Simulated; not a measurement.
# SrLi2SnS4: a trial structure relaxed, part 2 of 3

Aim: relax SrLi2SnS4 from this start, TmBi2IO4 type (P4/mmm, No. 123), and see where it ends.

DFT PBE, scalar-relativistic, plane waves, PAW.

## 3. Coarse relaxation (candidate A)

File input.yaml:

```yaml
crystal:
  lattice:
    - [4.0852765023, 0.0, 0.0]
    - [0.0, 4.0852765023, 0.0]
    - [0.0, 0.0, 10.0511773029]
  atoms:
    - { symbol: Li, position: [0.5, 0.5, 0.7423] }
    - { symbol: Li, position: [0.5, 0.5, 0.2577] }
    - { symbol: Sr, position: [0.0, 0.0, 0.0] }
    - { symbol: Sn, position: [0.0, 0.0, 0.5] }
    - { symbol: S, position: [0.5, 0.0, 0.862] }
    - { symbol: S, position: [0.0, 0.5, 0.862] }
    - { symbol: S, position: [0.5, 0.0, 0.138] }
    - { symbol: S, position: [0.0, 0.5, 0.138] }
basis:
  ecutwfc: 420
kpoints:
  mp_grid: { grid: [4, 4, 2] }
hamiltonian:
  xc: pbe
scf:
  occupations: { method: gaussian, width: 0.1 }
  lower_state_search: "off"
output:
  forces: true
  stress: true
  eigenvalues: true
relax:
  adjacent_minimum: "off"
  f_tol: 0.04
  max_steps: 70
  cell: { stress_tol: 0.4 }
```

The run is started by

```sh
$ dft run input.yaml --threads 1 --pin off --max-ram 2560MiB --backend cpu --events-out ev --progress --plain --runs-dir out
```

What it wrote:

```text
Warning: RAYON_NUM_THREADS=1 ignored (pool sized by the plan → 1); use --threads N
Engine: dft, aarch64-unknown-linux-gnu
Pseudopotentials: kind: paw
Pseudopotential: Li, paw, valence charge 3, recommended cutoff 420 eV (normal), Li.paw
Pseudopotential: Sr, paw, valence charge 10, recommended cutoff 420 eV (normal), Sr.paw
Pseudopotential: Sn, paw, valence charge 14, recommended cutoff 420 eV (normal), Sn.paw
Pseudopotential: S, paw, valence charge 6, recommended cutoff 420 eV (normal), S.paw
Functional definition: PBE
  parameter kappa = 0.804
  parameter beta = 0.06672455060314922
  exchange = pbe_x(kappa = kappa, mu = beta*pi^2/3)
  correlation = pbe_c(beta = beta)
Crystal: 8 atoms, lattice volume = 167.749 Å³
Basis set: ecut = 420 eV, 3297 PW (Γ), exchange–correlation on 60×60×144 points (8 copies of the dense FFT grid, shifted against one another)
Bands: 35, of which v1, the nominal top of the filled ones, is band 27 counted from 1 (26 counted from 0)
Symmetry: 16 space group operations
Space group: P4/mmm (ITA 123), of the structure as read, at distance tolerance 5.5e-5 Å
k-points: 12 of 32
Non-local potential: Li, projectors of the file, l = 0: 3, l = 1: 2, l = 2: 1
Non-local potential: Sr, projectors of the file, l = 0: 3, l = 1: 2, l = 2: 2
Non-local potential: Sn, projectors of the file, l = 0: 2, l = 1: 2, l = 2: 2, l = 3: 2
Non-local potential: S, projectors of the file, l = 0: 2, l = 1: 2, l = 2: 2
PAW form: soft (Blöchl's): semilocal exchange-correlation on the pseudo side does not see the compensation charge
PAW one-centre angular grid: Li, 110 points (default); XC on 64 Gauss nodes
PAW one-centre angular grid: Sr, 110 points (default); XC on 64 Gauss nodes
PAW one-centre angular grid: Sn, 590 points (default); XC on 64 Gauss nodes
PAW one-centre angular grid: S, 110 points (default); XC on 64 Gauss nodes
Initial density: superposition of atomic densities (neutral atoms: chi_scale 0, normalization atom), corrected by the library's trained network
Initial wavefunctions: pseudopotential atomic-orbital guess
Functional: x = pbe(κ = 0.804, μ = 0.2195149727645171), c = pbe(β = 0.06672455060314922)
SCF iter   1: F=—  HF=-13583.045729 eV  |F-HF|=—  |Δ(HF+E_count)|=         —  Δρ=7.22e-3  dr2=9.42e-1  ethr=1.77e-3  ⟨swp⟩=9.5  Hψ=2337  notcnv=0  defer=1
preconditioner: auto → Kerker (q_TF=auto, 2.259 Å⁻¹)  [metal: Δε(μ)=0.015 eV  Ē_g=9.664 eV  σ=0.100 eV  W_gap=0.09  n_scr=30 (ndim 8)  ℏωp=17.7 eV  f_vac=0.000  D(μ)=8.28/eV (n_scr^D=72)]
SCF iter   2: F=—  HF=-13583.008172 eV  |F-HF|=—  |Δ(HF+E_count)|=   3.76e-2  Δρ=3.16e-3  dr2=2.02e-1  ethr=1.74e-3  ⟨swp⟩=1.1  Hψ=517  notcnv=0  defer=2
SCF iter   3: F=—  HF=-13582.999427 eV  |F-HF|=—  |Δ(HF+E_count)|=   8.74e-3  Δρ=8.56e-4  dr2=5.39e-3  ethr=3.74e-4  ⟨swp⟩=1.0  Hψ=396  notcnv=0  defer=2
SCF iter   4: F=—  HF=-13582.999257 eV  |F-HF|=—  |Δ(HF+E_count)|=   1.71e-4  Δρ=3.31e-4  dr2=1.12e-3  ethr=9.98e-6  ⟨swp⟩=1.2  Hψ=399  notcnv=0  defer=2
SCF iter   5: F=—  HF=-13582.999219 eV  |F-HF|=—  |Δ(HF+E_count)|=   3.71e-5  Δρ=1.15e-4  dr2=1.21e-4  ethr=2.08e-6  ⟨swp⟩=1.0  Hψ=396  notcnv=0  defer=2
SCF iter   6: F=—  HF=-13582.999221 eV  |F-HF|=—  |Δ(HF+E_count)|=   1.12e-6  Δρ=4.05e-5  dr2=1.15e-5  ethr=2.24e-7  ⟨swp⟩=1.8  Hψ=443  notcnv=0  defer=2
SCF iter   7: F=—  HF=-13582.999599 eV  |F-HF|=—  |Δ(HF+E_count)|=   3.79e-4  Δρ=9.98e-6  dr2=8.52e-7  ethr=2.13e-8  ⟨swp⟩=2.1  Hψ=623  notcnv=0  defer=5
SCF iter   8: F=—  HF=-13582.999599 eV  |F-HF|=—  |Δ(HF+E_count)|=   8.62e-8  Δρ=3.61e-6  dr2=1.93e-7  ethr=1.85e-10  ⟨swp⟩=11.4  Hψ=2024  notcnv=0
SCF iter   9: F=-13582.999599 eV  HF=-13582.999599 eV  |F-HF|=8.11e-9  |Δ(HF+E_count)|=   2.22e-9  Δρ=9.80e-7  dr2=1.23e-8  ethr=1.85e-10  ⟨swp⟩=4.0  Hψ=1212  notcnv=0
SCF 1 converged in 9 iterations: F = -13582.999599 eV  dr2 = 1.23e-8
relax step   1: F+E_penalty+E_count = -13582.99959928 eV  Δ(F+E_penalty+E_count) = +0.000e0 eV  max|allowed force component| = 4.201e0 eV/Å  Δτ_max = 0.0000 Å  P = +20.404 GPa  Ω = 167.749 Å³  (9 SCF iters, dr2 threshold 1.00e-7 eV, accepted)
Crystal: 8 atoms, lattice volume = 185.281 Å³
Basis set: ecut = 420 eV, 3579 PW (Γ), exchange–correlation on 60×60×144 points (8 copies of the dense FFT grid, shifted against one another)
Initial density: handed on by an earlier stage of this run
Initial wavefunctions: those handed on with the density
iter 1 solved again at ethr=8.43e-4 eV; its pass at ethr=3.10e-3 eV (dr2=4.55e-1 eV) is discarded
SCF iter   1: F=—  HF=-13587.242414 eV  |F-HF|=—  |Δ(HF+E_count)|=         —  Δρ=9.92e-3  dr2=4.60e-1  ethr=8.43e-4  ⟨swp⟩=1.2  Hψ=2419  notcnv=0
preconditioner: auto → Kerker (q_TF=auto, 2.222 Å⁻¹)  [metal: Δε(μ)=0.018 eV  Ē_g=9.362 eV  σ=0.100 eV  W_gap=0.10  n_scr=38 (ndim 8)  ℏωp=16.8 eV  f_vac=0.006  D(μ)=8.77/eV (n_scr^D=72)]
SCF iter   2: F=—  HF=-13587.194622 eV  |F-HF|=—  |Δ(HF+E_count)|=   4.78e-2  Δρ=5.48e-3  dr2=1.48e-1  ethr=8.43e-4  ⟨swp⟩=1.0  Hψ=420  notcnv=0
SCF iter   3: F=—  HF=-13587.170948 eV  |F-HF|=—  |Δ(HF+E_count)|=   2.37e-2  Δρ=1.29e-3  dr2=7.84e-3  ethr=2.74e-4  ⟨swp⟩=3.3  Hψ=593  notcnv=0
SCF iter   4: F=—  HF=-13587.171656 eV  |F-HF|=—  |Δ(HF+E_count)|=   7.08e-4  Δρ=3.75e-4  dr2=4.26e-4  ethr=1.45e-5  ⟨swp⟩=2.0  Hψ=641  notcnv=0  defer=1
SCF iter   5: F=—  HF=-13587.172378 eV  |F-HF|=—  |Δ(HF+E_count)|=   7.22e-4  Δρ=1.49e-4  dr2=1.05e-4  ethr=7.88e-7  ⟨swp⟩=2.5  Hψ=652  notcnv=0  defer=1
SCF iter   6: F=—  HF=-13587.172478 eV  |F-HF|=—  |Δ(HF+E_count)|=   1.01e-4  Δρ=5.95e-5  dr2=2.09e-5  ethr=1.95e-7  ⟨swp⟩=2.2  Hψ=597  notcnv=0  defer=1
SCF iter   7: F=—  HF=-13587.172493 eV  |F-HF|=—  |Δ(HF+E_count)|=   1.43e-5  Δρ=2.22e-5  dr2=4.12e-6  ethr=3.86e-8  ⟨swp⟩=2.0  Hψ=677  notcnv=0  defer=1
SCF iter   8: F=-13587.172492 eV  HF=-13587.172492 eV  |F-HF|=3.12e-7  |Δ(HF+E_count)|=   1.16e-7  Δρ=7.98e-6  dr2=5.55e-7  ethr=1.48e-9  ⟨swp⟩=8.6  Hψ=1986  notcnv=0
SCF 2 converged in 8 iterations: F = -13587.172492 eV  dr2 = 5.55e-7
relax step   2: F+E_penalty+E_count = -13587.17249211 eV  Δ(F+E_penalty+E_count) = -4.173e0 eV  max|allowed force component| = 2.442e0 eV/Å  Δτ_max = 0.1949 Å  P = +7.969 GPa  Ω = 185.281 Å³  energy of the carried Pulay correction = -9.588e-4 eV  (8 SCF iters, dr2 threshold 8.00e-7 eV, accepted)
Crystal: 8 atoms, lattice volume = 192.919 Å³
Basis set: ecut = 420 eV, 3731 PW (Γ), exchange–correlation on 60×60×144 points (8 copies of the dense FFT grid, shifted against one another)
iter 1 solved again at ethr=9.29e-4 eV; its pass at ethr=3.10e-3 eV (dr2=5.01e-1 eV) is discarded
SCF iter   1: F=—  HF=-13588.987858 eV  |F-HF|=—  |Δ(HF+E_count)|=         —  Δρ=9.49e-3  dr2=5.00e-1  ethr=9.29e-4  ⟨swp⟩=1.1  Hψ=2245  notcnv=0
preconditioner: auto → Kerker (q_TF=auto, 2.207 Å⁻¹)  [metal: Δε(μ)=0.020 eV  Ē_g=9.345 eV  σ=0.100 eV  W_gap=0.11  n_scr=38 (ndim 8)  ℏωp=16.5 eV  f_vac=0.010  D(μ)=6.20/eV (n_scr^D=56)]
SCF iter   2: F=—  HF=-13588.949424 eV  |F-HF|=—  |Δ(HF+E_count)|=   3.84e-2  Δρ=5.24e-3  dr2=1.76e-1  ethr=9.27e-4  ⟨swp⟩=1.0  Hψ=420  notcnv=0
SCF iter   3: F=—  HF=-13588.928067 eV  |F-HF|=—  |Δ(HF+E_count)|=   2.14e-2  Δρ=1.67e-3  dr2=1.02e-2  ethr=3.26e-4  ⟨swp⟩=2.5  Hψ=466  notcnv=0
SCF iter   4: F=—  HF=-13588.927151 eV  |F-HF|=—  |Δ(HF+E_count)|=   9.15e-4  Δρ=6.60e-4  dr2=4.73e-3  ethr=1.88e-5  ⟨swp⟩=2.3  Hψ=596  notcnv=0
SCF iter   5: F=—  HF=-13588.926623 eV  |F-HF|=—  |Δ(HF+E_count)|=   5.29e-4  Δρ=2.03e-4  dr2=2.62e-4  ethr=8.76e-6  ⟨swp⟩=1.9  Hψ=501  notcnv=0  defer=2
SCF iter   6: F=—  HF=-13588.927039 eV  |F-HF|=—  |Δ(HF+E_count)|=   4.16e-4  Δρ=6.26e-5  dr2=1.25e-5  ethr=4.85e-7  ⟨swp⟩=2.2  Hψ=539  notcnv=0  defer=2
SCF iter   7: F=—  HF=-13588.927043 eV  |F-HF|=—  |Δ(HF+E_count)|=   4.25e-6  Δρ=1.85e-5  dr2=2.51e-6  ethr=2.32e-8  ⟨swp⟩=2.0  Hψ=558  notcnv=0  defer=2
SCF iter   8: F=-13588.927044 eV  HF=-13588.927043 eV  |F-HF|=7.66e-8  |Δ(HF+E_count)|=   5.26e-7  Δρ=6.40e-6  dr2=3.23e-7  ethr=1.48e-9  ⟨swp⟩=8.9  Hψ=1933  notcnv=0
SCF 3 converged in 8 iterations: F = -13588.927044 eV  dr2 = 3.23e-7
relax step   3: F+E_penalty+E_count = -13588.92704354 eV  Δ(F+E_penalty+E_count) = -1.755e0 eV  max|allowed force component| = 1.053e0 eV/Å  Δτ_max = 0.1948 Å  P = +2.737 GPa  Ω = 192.919 Å³  energy of the carried Pulay correction = -1.347e-3 eV  (8 SCF iters, dr2 threshold 8.00e-7 eV, accepted)
[... from here on, the SCF cycles and remarks between the steps are left out ...]
relax step   4: F+E_penalty+E_count = -13589.57968945 eV  Δ(F+E_penalty+E_count) = -6.526e-1 eV  max|allowed force component| = 4.074e-1 eV/Å  Δτ_max = 0.1943 Å  P = +0.281 GPa  Ω = 192.093 Å³  energy of the carried Pulay correction = -1.306e-3 eV  (10 SCF iters, dr2 threshold 8.00e-7 eV, accepted)
relax step   5: F+E_penalty+E_count = -13589.81524203 eV  Δ(F+E_penalty+E_count) = -2.356e-1 eV  max|allowed force component| = 3.490e-1 eV/Å  Δτ_max = 0.1950 Å  P = -0.302 GPa  Ω = 186.097 Å³  energy of the carried Pulay correction = -1.001e-3 eV  (8 SCF iters, dr2 threshold 8.00e-7 eV, accepted)
relax step   6: F+E_penalty+E_count = -13589.99963656 eV  Δ(F+E_penalty+E_count) = -1.844e-1 eV  max|allowed force component| = 1.445e-1 eV/Å  Δτ_max = 0.1953 Å  P = -0.181 GPa  Ω = 178.959 Å³  energy of the carried Pulay correction = -6.242e-4 eV  (7 SCF iters, dr2 threshold 8.00e-7 eV, accepted)
relax step   7: F+E_penalty+E_count = -13590.11888676 eV  Δ(F+E_penalty+E_count) = -1.193e-1 eV  max|allowed force component| = 2.039e-1 eV/Å  Δτ_max = 0.1644 Å  P = +0.735 GPa  Ω = 171.856 Å³  energy of the carried Pulay correction = -2.335e-4 eV  (8 SCF iters, dr2 threshold 8.00e-7 eV, accepted)
relax step   8: F+E_penalty+E_count = -13590.42338035 eV  Δ(F+E_penalty+E_count) = -3.045e-1 eV  max|allowed force component| = 7.741e-1 eV/Å  Δτ_max = 0.0621 Å  P = +1.366 GPa  Ω = 170.990 Å³  energy of the carried Pulay correction = -1.847e-4 eV  (10 SCF iters, dr2 threshold 8.00e-7 eV, accepted)
relax step   9: F+E_penalty+E_count = -13591.35783797 eV  Δ(F+E_penalty+E_count) = -9.345e-1 eV  max|allowed force component| = 1.050e0 eV/Å  Δτ_max = 0.0785 Å  P = +1.689 GPa  Ω = 170.528 Å³  energy of the carried Pulay correction = -1.586e-4 eV  (7 SCF iters, dr2 threshold 8.00e-7 eV, accepted)
relax step  10: F+E_penalty+E_count = -13592.07269754 eV  Δ(F+E_penalty+E_count) = -7.149e-1 eV  max|allowed force component| = 9.171e-1 eV/Å  Δτ_max = 0.0879 Å  P = +1.845 GPa  Ω = 169.211 Å³  energy of the carried Pulay correction = -8.376e-5 eV  (6 SCF iters, dr2 threshold 8.00e-7 eV, accepted)
relax step  11: F+E_penalty+E_count = -13592.56740175 eV  Δ(F+E_penalty+E_count) = -4.947e-1 eV  max|allowed force component| = 5.745e-1 eV/Å  Δτ_max = 0.1944 Å  P = +0.377 GPa  Ω = 174.124 Å³  energy of the carried Pulay correction = -3.600e-4 eV  (6 SCF iters, dr2 threshold 8.00e-7 eV, accepted)
relax step  12: F+E_penalty+E_count = -13592.76102943 eV  Δ(F+E_penalty+E_count) = -1.936e-1 eV  max|allowed force component| = 3.143e-1 eV/Å  Δτ_max = 0.1904 Å  P = -0.279 GPa  Ω = 176.506 Å³  energy of the carried Pulay correction = -4.911e-4 eV  (6 SCF iters, dr2 threshold 8.00e-7 eV, accepted)
relax step  13: F+E_penalty+E_count = -13592.82693053 eV  Δ(F+E_penalty+E_count) = -6.590e-2 eV  max|allowed force component| = 1.010e-1 eV/Å  Δτ_max = 0.2000 Å  P = -0.028 GPa  Ω = 176.170 Å³  energy of the carried Pulay correction = -4.727e-4 eV  (6 SCF iters, dr2 threshold 8.00e-7 eV, accepted)
relax step  14: F+E_penalty+E_count = -13592.84024926 eV  Δ(F+E_penalty+E_count) = -1.332e-2 eV  max|allowed force component| = 5.092e-2 eV/Å  Δτ_max = 0.1344 Å  P = +0.325 GPa  Ω = 173.846 Å³  energy of the carried Pulay correction = -3.446e-4 eV  (7 SCF iters, dr2 threshold 7.01e-7 eV, accepted)
relax step  15: F+E_penalty+E_count = -13592.84324066 eV  Δ(F+E_penalty+E_count) = -2.991e-3 eV  max|allowed force component| = 4.710e-3 eV/Å  Δτ_max = 0.0166 Å  P = -0.026 GPa  Ω = 175.359 Å³  energy of the carried Pulay correction = -4.282e-4 eV  (6 SCF iters, dr2 threshold 5.79e-7 eV, accepted)
Basis set: ecut = 420 eV, 3395 PW (Γ), exchange–correlation on 64×64×108 points (8 copies of the dense FFT grid, shifted against one another)
Initial wavefunctions: pseudopotential atomic-orbital guess (no wavefunctions were taken with the density)
iter 1 solved again at ethr=1.40e-6 eV; its pass at ethr=3.10e-3 eV (dr2=7.56e-4 eV) is discarded
SCF iter   1: F=—  HF=-13592.856721 eV  |F-HF|=—  |Δ(HF+E_count)|=         —  Δρ=4.28e-4  dr2=2.11e-5  ethr=1.40e-6  ⟨swp⟩=3.1  Hψ=3445  notcnv=0
preconditioner: auto → LDOS  [metal: Δε(μ)=0.013 eV  Ē_g=10.277 eV  σ=0.100 eV  W_gap=0.08  n_scr=36 (ndim 8)  ℏωp=17.3 eV  f_vac=0.036  D(μ)=6.83/eV (n_scr^D=50)  β→1.0]
SCF iter   2: F=—  HF=-13592.858001 eV  |F-HF|=—  |Δ(HF+E_count)|=   1.28e-3  Δρ=4.01e-5  dr2=2.14e-6  ethr=3.90e-8  ⟨swp⟩=2.0  Hψ=744  notcnv=0
SCF iter   3: F=—  HF=-13592.857999 eV  |F-HF|=—  |Δ(HF+E_count)|=   1.54e-6  Δρ=1.74e-5  dr2=3.72e-7  ethr=3.96e-9  ⟨swp⟩=2.0  Hψ=685  notcnv=0
SCF iter   4: F=—  HF=-13592.857999 eV  |F-HF|=—  |Δ(HF+E_count)|=   8.13e-8  Δρ=3.99e-6  dr2=2.08e-8  ethr=6.89e-10  ⟨swp⟩=2.0  Hψ=658  notcnv=0
SCF iter   5: F=-13592.857999 eV  HF=-13592.857999 eV  |F-HF|=6.28e-10  |Δ(HF+E_count)|=   1.37e-9  Δρ=8.31e-7  dr2=1.14e-9  ethr=9.48e-12  ⟨swp⟩=8.1  Hψ=1944  notcnv=0
SCF 16 converged in 5 iterations: F = -13592.857999 eV  dr2 = 1.14e-9
relax step  16: F+E_penalty+E_count = -13592.85799934 eV  Δ(F+E_penalty+E_count) = -1.476e-2 eV  max|allowed force component| = 3.730e-3 eV/Å  Δτ_max = 0.0000 Å  P = +0.099 GPa  Ω = 175.359 Å³  stress off target by 1.89e-1 GPa  SCF on the basis re-selected at this cell (its energy is not comparable with the rows above)  (5 SCF iters)
basis re-selected at this cell: Δ(F+E_penalty+E_count) = -1.476e-2 eV, ΔP = +0.125 GPa vs the last step (what re-selecting the basis moved, of the pressure what is left beyond the Pulay correction that the steps carried, after the strain that the cell walked since its last selection, with what the two solves' SCF thresholds leave and, on support functions, any second-order correction that the steps lacked; it is no measure of the basis error at this ecutwfc). The dense FFT grid was sized anew with the basis: this SCF ran on 32×32×54 points, the steps before it on 30×30×72, so part of this shift can come from that change (see relax.cell in the input reference). This SCF's stress stands 1.89e-1 GPa from its target on what of the cell is left free (relax.cell.stress_tol is 4.00e-1 GPa) and its largest allowed force component is 3.73e-3 eV/Å (relax.f_tol is 4.00e-2 eV/Å): within both
SCF converged after 5 iterations
Free energy (F): -13592.857999 eV
Harris-Foulkes:  -13592.857999 eV  (|F-HF|=6.28e-10)
Internal energy: -13592.823865 eV  (E = F + TS)
E sigma→0 (E₀):  -13592.840932 eV
Entropy (-TS):   -0.034134 eV (-4.267 meV/atom)
Fermi energy:    5.355783 eV
--- Per-component energies (eV) ---
  E_band       = -408.027057
  E_kinetic    = 899.693543
  E_local      = -2593.044281  (includes V_loc(G=0)·N_el)
  E_nonlocal   = 217.195139
  E_hartree    = 1070.193374
  E_xc         = -966.483472
  E_vxc        = -635.898417  (∫ρ·V_xc dr)
  E_paw        = -9271.266563  (= ΣΔE_a)
  E_vpaw       = -436.359056  (= ΣTr[D̂ρ^β])
  E_aug_tail   = 0.000029  (compensation charges beyond the density's cutoff)
  E_ewald      = -2949.111635
  E_smearing   = -0.034134  (= −TS)
  E_closure    = 0.000000  (closes the sum)
  Σ components = -13592.857999   (vs F -13592.857999, Δ=0.00e0)
--- Forces (eV/Å), atoms counted from 1 ---
  atom   1  Li    -0.00000000     0.00000000    -0.00258748
  atom   2  Li     0.00000000    -0.00000000     0.00258748
  atom   3  Sr     0.00000000     0.00000000     0.00000000
  atom   4  Sn     0.00000000     0.00000000     0.00000000
  atom   5  S      0.00000000    -0.00000000     0.00373043
  atom   6  S     -0.00000000     0.00000000     0.00373043
  atom   7  S     -0.00000000     0.00000000    -0.00373043
  atom   8  S      0.00000000    -0.00000000    -0.00373043
  max |Σ_I F_I| component: 6.94e-17 eV/Å
--- Stress (GPa, compression-positive) ---
        0.188852       0.000000       0.000000
       -0.000000       0.188852       0.000000
        0.000000       0.000000      -0.080722
  P = ⅓ Tr σ = 0.0990 GPa (0.990 kbar)
--- Band table (eV; the first three rows and the last of 12) ---
  k-point 0: bands = ["-39.2890", "-39.2886", "-28.8898", "-15.6397", "-15.6379", "-15.6367", "-15.6318", "-15.6318", "-10.9988", "-10.9109", "-10.9109", "-6.9969", "-6.3377", "-5.3174", "-5.0944", "-0.5989", "1.8981", "1.8981", "2.3480", "2.3480", "3.5873", "3.8119", "3.9214", "4.9306", "4.9306", "5.2314", "5.2314", "5.3256", "7.9153", "8.0652", "8.5940", "8.5940", "10.4486", "11.0123", "11.0926"]
  k-point 1: bands = ["-39.2890", "-39.2887", "-28.8898", "-15.6400", "-15.6379", "-15.6367", "-15.6318", "-15.6318", "-11.0015", "-10.9108", "-10.9108", "-6.7647", "-6.6031", "-5.2300", "-5.1887", "-0.3488", "1.7826", "1.7826", "2.4822", "2.4822", "2.6713", "4.3345", "4.3438", "4.8521", "4.9286", "4.9286", "5.3288", "5.3288", "7.1905", "8.1572", "8.1572", "9.5186", "10.3738", "10.5186", "11.7993"]
  k-point 2: bands = ["-39.2890", "-39.2886", "-28.8891", "-15.6394", "-15.6371", "-15.6354", "-15.6339", "-15.6317", "-10.9824", "-10.9525", "-10.9090", "-6.7709", "-6.2042", "-5.5644", "-5.3385", "-0.6240", "2.0284", "2.1999", "2.6075", "2.6465", "3.3177", "3.7103", "4.0044", "4.2372", "4.6047", "4.7399", "5.0687", "5.4146", "8.3490", "8.6170", "8.7275", "8.7746", "10.6139", "10.6490", "11.3965"]
  k-point 11: bands = ["-39.2888", "-39.2885", "-28.8870", "-15.6386", "-15.6380", "-15.6359", "-15.6359", "-15.6284", "-10.9873", "-10.9873", "-10.9348", "-6.0738", "-6.0738", "-5.7661", "-5.7661", "-1.4552", "0.9640", "1.9892", "2.0333", "2.8519", "2.8519", "4.1784", "4.1784", "4.6892", "5.6992", "5.8117", "5.8751", "5.9252", "8.4918", "9.0895", "9.1532", "9.2887", "9.2887", "11.8533", "11.9905"]
--- Relaxed structure (15 steps of the walk, 15 accepted, 1 SCFs on fresh bases) ---
  F+E_penalty+E_count = -13592.85799934 eV   max|allowed force component| = 3.730e-3 eV/Å   (the final SCF, on the basis selected at the relaxed cell)
  cell:  # Å, volume = 175.3593 Å³
    - [4.7447572358808445, -8.86734211399024e-33, 4.1494454565600445e-33]
    - [-1.600490607804171e-33, 4.7447572358808445, 3.3525597132833894e-33]
    - [1.6779275317328286e-32, 8.24844342305827e-33, 7.789343591240198]
  atoms:
    - { symbol: Li, position: [0.5, 0.5, 0.7320860149283465] }
    - { symbol: Li, position: [0.5, 0.5, 0.2679139850716536] }
    - { symbol: Sr, position: [1.2345786395351936e-32, -5.112827023636635e-33, 1.6180226551759558e-18] }
    - { symbol: Sn, position: [5.2663882801789334e-33, 4.95740179643777e-34, 0.5] }
    - { symbol: S, position: [0.5, 3.028950399249941e-33, 0.7382615746962423] }
    - { symbol: S, position: [-1.2487642707184294e-33, 0.5, 0.7382615746962423] }
    - { symbol: S, position: [0.5, 2.7932344148725138e-33, 0.26173842530375735] }
    - { symbol: S, position: [4.940652287721795e-34, 0.5, 0.26173842530375735] }
```

Run time: 87 s. Hardware: 1 thread of Arm Neoverse V2, shared host; peak memory 0.44 GiB.

Relaxation path:

| step | E - E(step 1) (eV/cell) | largest force component (eV/Å) | pressure (GPa) | volume (Å³) |
| --- | --- | --- | --- | --- |
| 1 | 0.0000 | 4.2007 | 20.40 | 167.75 |
| 2 | -4.1729 | 2.4418 | 7.97 | 185.28 |
| 3 | -5.9274 | 1.0526 | 2.74 | 192.92 |
| 4 | -6.5801 | 0.4074 | 0.28 | 192.09 |
| 5 | -6.8156 | 0.3490 | -0.30 | 186.10 |
| 6 | -7.0000 | 0.1445 | -0.18 | 178.96 |
| 7 | -7.1193 | 0.2039 | 0.74 | 171.86 |
| 8 | -7.4238 | 0.7741 | 1.37 | 170.99 |
| 9 | -8.3582 | 1.0502 | 1.69 | 170.53 |
| 10 | -9.0731 | 0.9171 | 1.85 | 169.21 |
| 11 | -9.5678 | 0.5745 | 0.38 | 174.12 |
| 12 | -9.7614 | 0.3143 | -0.28 | 176.51 |
| 13 | -9.8273 | 0.1010 | -0.03 | 176.17 |
| 14 | -9.8407 | 0.0509 | 0.32 | 173.85 |
| 15 | -9.8436 | 0.0047 | -0.03 | 175.36 |
| 16 | -9.8584 | 0.0037 | 0.10 | 175.36 |

Step 1 is the start. Step 16 repeats the geometry before it on a plane-wave basis chosen anew for that cell, so its energy need not be comparable with the rows above.

|  | before | after | change |
| --- | --- | --- | --- |
| a (Å) | 4.085 | 4.745 | +16.1 % |
| b (Å) | 4.085 | 4.745 | +16.1 % |
| c (Å) | 10.051 | 7.789 | -22.5 % |
| volume (Å³/atom) | 20.97 | 21.92 | +4.5 % |
| shortest distance (Å) | 2.371 | 2.373 | +0.1 % |
| space group (0.01 Å) | P4/mmm | P4/mmm | same |

Forces and stress were held to the start's 16 operations: a distortion of lower symmetry was not tested.

[end of part 2 of 3]
